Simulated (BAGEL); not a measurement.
**HF/6-31G(d) (density fitting with qzvpp-jkfit, spherical functions) run of As2H4**

Aim: the vertical ionisation energy of As2H4 at HF/6-31G* (density fitting with qzvpp-jkfit, spherical functions), from 2 runs. 

The results are computed with BAGEL 1.2.2.

## 1. The structure to begin with

As2H4: 6 atoms, total charge 0, spin state singlet. Geometry: a GFN2-xTB relaxation, a rough one for these elements and not checked as a minimum.

Bond lengths: As1–As2 2.386 Å, As1–H3 1.509 Å, As1–H4 1.509 Å, As2–H5 1.509 Å, As2–H6 1.509 Å. Angles: As1–As2–H5 92.4°, As1–As2–H6 92.4°, As2–As1–H3 92.4°, As2–As1–H4 92.4°, H5–As2–H6 88.7°, H3–As1–H4 88.7°.

## 2. The energy at HF/6-31G(d) (density fitting with qzvpp-jkfit, spherical functions)

File calc.json:

```json
{ "bagel" : [

{
  "title" : "molecule",
  "basis" : "6-31gs.json",
  "df_basis" : "qzvpp-jkfit",
  "angstrom" : true,
  "geometry" : [
    { "atom" : "As", "xyz" : [      -0.081870,      -0.772310,      -0.905240 ] },
    { "atom" : "As", "xyz" : [       0.082170,       0.774920,       0.903340 ] },
    { "atom" : "H", "xyz" : [      -1.249620,      -1.487460,      -0.270700 ] },
    { "atom" : "H", "xyz" : [      -1.064440,       0.101290,      -1.646510 ] },
    { "atom" : "H", "xyz" : [       1.059290,      -0.101800,       1.647560 ] },
    { "atom" : "H", "xyz" : [       1.254460,       1.485360,       0.271550 ] }
  ]
},

{ "title" : "hf" },

{ "title" : "print", "file" : "orbitals.molden", "orbitals" : true }

]}
```

The basis set 6-31G* is read from a file made from the Basis Set Exchange's data (not shown).

The run is started by

```sh
$ BAGEL_NUM_THREADS=1 BAGEL calc.json > calc.out
```

The program printed:

```text
* using 1 threads per process

  ===============================================================
  ===============================================================

  *** Geometry ***

  { "atom" : "As", "xyz" : [     -0.154712,     -1.459454,     -1.710656 ] },
  { "atom" : "As", "xyz" : [      0.155279,      1.464387,      1.707065 ] },
  { "atom" : "H", "xyz" : [     -2.361440,     -2.810892,     -0.511549 ] },
  { "atom" : "H", "xyz" : [     -2.011500,      0.191410,     -3.111453 ] },
  { "atom" : "H", "xyz" : [      2.001768,     -0.192374,      3.113437 ] },
  { "atom" : "H", "xyz" : [      2.370586,      2.806924,      0.513155 ] },

  Number of auxiliary basis functions:      604

  Since a DF basis is specified, we compute 2- and 3-index integrals:
    o Being stored without compression. Storage requirement is 0.025 GB

  Number of basis functions:       72
  Number of electrons      :       70

    * METHOD: MOLECULE                             1.20

  *** RHF ***

  === Nuclear Repulsion ===
   313.2130416626

      * DIIS with orbital gradients will be used.

  === RHF iteration (6-31gs.json) ===
      0      -4470.08472156          0.00752692           0.25
      1      -4470.11560128          0.00297264           0.26
      2      -4470.11935905          0.00110594           0.24
      3      -4470.12018939          0.00016621           0.23
      4      -4470.12023755          0.00004406           0.19
      5      -4470.12024031          0.00000844           0.20
      6      -4470.12024044          0.00000177           0.24
      7      -4470.12024045          0.00000032           0.24
      8      -4470.12024045          0.00000007           0.28
      9      -4470.12024045          0.00000002           0.22
     10      -4470.12024045          0.00000001           0.21
    * SCF iteration converged.

    * Permanent dipole moment:
           (    0.000090,     0.000716,    -0.000775) a.u.

    * METHOD: HF                                   3.23

    * METHOD: PRINT                                0.01

  ===============================================================
```

It took 5.1 s on 1 thread of Intel Xeon at 2.50GHz (Skylake/Cascade Lake), shared host.

## 3. The doublet cation, same level

File job.json:

```json
{ "bagel": [

{
  "title": "molecule",
  "basis": "6-31gs.json",
  "df_basis": "qzvpp-jkfit",
  "angstrom": true,
  "geometry": [
    { "atom": "As", "xyz": [      -0.081870,      -0.772310,      -0.905240 ] },
    { "atom": "As", "xyz": [       0.082170,       0.774920,       0.903340 ] },
    { "atom": "H", "xyz": [      -1.249620,      -1.487460,      -0.270700 ] },
    { "atom": "H", "xyz": [      -1.064440,       0.101290,      -1.646510 ] },
    { "atom": "H", "xyz": [       1.059290,      -0.101800,       1.647560 ] },
    { "atom": "H", "xyz": [       1.254460,       1.485360,       0.271550 ] }
  ]
},

{
  "title": "uhf",
  "charge": 1,
  "nopen": 1
},

{
  "title": "print",
  "file": "orbitals.molden",
  "orbitals": true
}

]}
```

The basis set 6-31G* is read from a file made from the Basis Set Exchange's data (not shown).

The run is started by

```sh
$ BAGEL_NUM_THREADS=1 BAGEL job.json > job.out
```

The program printed:

```text
* using 1 threads per process

  ===============================================================
  ===============================================================

  *** Geometry ***

  { "atom" : "As", "xyz" : [     -0.154712,     -1.459454,     -1.710656 ] },
  { "atom" : "As", "xyz" : [      0.155279,      1.464387,      1.707065 ] },
  { "atom" : "H", "xyz" : [     -2.361440,     -2.810892,     -0.511549 ] },
  { "atom" : "H", "xyz" : [     -2.011500,      0.191410,     -3.111453 ] },
  { "atom" : "H", "xyz" : [      2.001768,     -0.192374,      3.113437 ] },
  { "atom" : "H", "xyz" : [      2.370586,      2.806924,      0.513155 ] },

  Number of auxiliary basis functions:      604

  Since a DF basis is specified, we compute 2- and 3-index integrals:
    o Being stored without compression. Storage requirement is 0.025 GB

  Number of basis functions:       72
  Number of electrons      :       70

    * METHOD: MOLECULE                             1.10

  *** Open-shell HF ***

  === Nuclear Repulsion ===
   313.2130416626

      * DIIS with orbital gradients will be used.

  === UHF iteration (6-31gs.json) ===
      0      -4469.76623673          0.01309749           0.48
      1      -4469.81012946          0.00376569           0.46
      2      -4469.81619359          0.00145801           0.56
      3      -4469.81818462          0.00077798           0.58
      4      -4469.81896675          0.00044087           0.66
      5      -4469.81950428          0.00021145           0.49
      6      -4469.81959821          0.00006732           0.46
      7      -4469.81960734          0.00002391           0.52
      8      -4469.81961022          0.00000734           0.51
      9      -4469.81961088          0.00000389           0.56
     10      -4469.81961111          0.00000235           0.50
     11      -4469.81961121          0.00000111           0.67
     12      -4469.81961124          0.00000070           0.57
     13      -4469.81961124          0.00000055           0.62
     14      -4469.81961125          0.00000021           0.53
     15      -4469.81961125          0.00000007           0.47
     16      -4469.81961125          0.00000003           0.60
     17      -4469.81961125          0.00000001           0.48
     18      -4469.81961125          0.00000000           0.53
    * SCF iteration converged.

    * S^2 (UHF) is 0.8169

    * Permanent dipole moment:
           (    0.000015,     0.000738,    -0.000192) a.u.

    * METHOD: UHF                                 11.09

    * METHOD: PRINT                                0.01

  ===============================================================
```

Run time: 13 s. Hardware: 1 thread of Intel Xeon at 2.50GHz (Skylake/Cascade Lake), shared host.

## 4. Outcome

At HF/6-31G* (density fitting with qzvpp-jkfit, spherical functions):

```
                                          quantity           value
                       singlet As2H4: total energy  -4470.12024 Eh
                      singlet As2H4: dipole moment          0.00 D
                        singlet As2H4: HOMO energy        -9.07 eV
                        singlet As2H4: LUMO energy         2.73 eV
                      singlet As2H4: HOMO–LUMO gap        11.79 eV
                      doublet cation: total energy  -4469.81961 Eh
                              doublet cation: ⟨S²⟩           0.817
vertical ionisation energy (to the doublet cation)        8.181 eV
```

In words: The vertical ionisation energy comes to 8.18 eV (789 kJ/mol). −ε(HOMO) before ionisation, 9.07 eV, is 0.89 eV above this ionisation energy.
